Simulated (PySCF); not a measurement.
# BF2H5P2: the cost of one run

The runs use PySCF 2.14.0, with density-fitted response routines of our own; the level of theory stands in each step. All values are computed, except where a source is named. Atoms are numbered from 0 throughout.

## Step 1: The molecule as given

10 atoms, charge 0, multiplicity 1; geometry from: GFN2-xTB, normal-mode sample at 300 K. It lies 0.65 eV above the xTB minimum.

Bonds of the start (Å): B0–P1 1.82, P1–F2 1.55, P1–F3 1.64, P1–P4 2.22, B0–H5 1.38, B0–H6 1.21, B0–H7 1.24, P4–H8 1.37, P4–H9 1.38.

## Step 2: Shielding tensors: PBE0/pcSseg-1

What the job is given:

```
{"job": {"kind": "nmr", "xc": "PBE0", "basis": "pcSseg-1"}, "charge": 0, "multiplicity": 1}
B     -1.176507    -0.403579     0.574461
P      0.145975     0.646552    -0.115576
F     -0.154440     1.803932    -1.104887
F      0.820310     1.690770     0.956688
P      1.975799    -0.312387    -0.941758
H     -0.412746    -0.618460     1.708096
H     -2.094565     0.389860     0.625138
H     -1.463163    -1.423918    -0.078684
H      1.827450    -1.278537     0.018032
H      1.122519    -1.021480    -1.763193
```

With the program's defaults for keys left out, this is: GIAO PBE0/pcSseg-1 NMR shielding, non-relativistic, gas phase.

On the command line:

```sh
OMP_NUM_THREADS=1 python probes_run.py task.json out
```

The driver reads the jobs from task.json and runs them one after another.

Q: Estimate the wall time and peak memory of this first job on 1 thread of Arm Neoverse N1, shared host.

About 21 s, with a peak of 0.59 GiB.
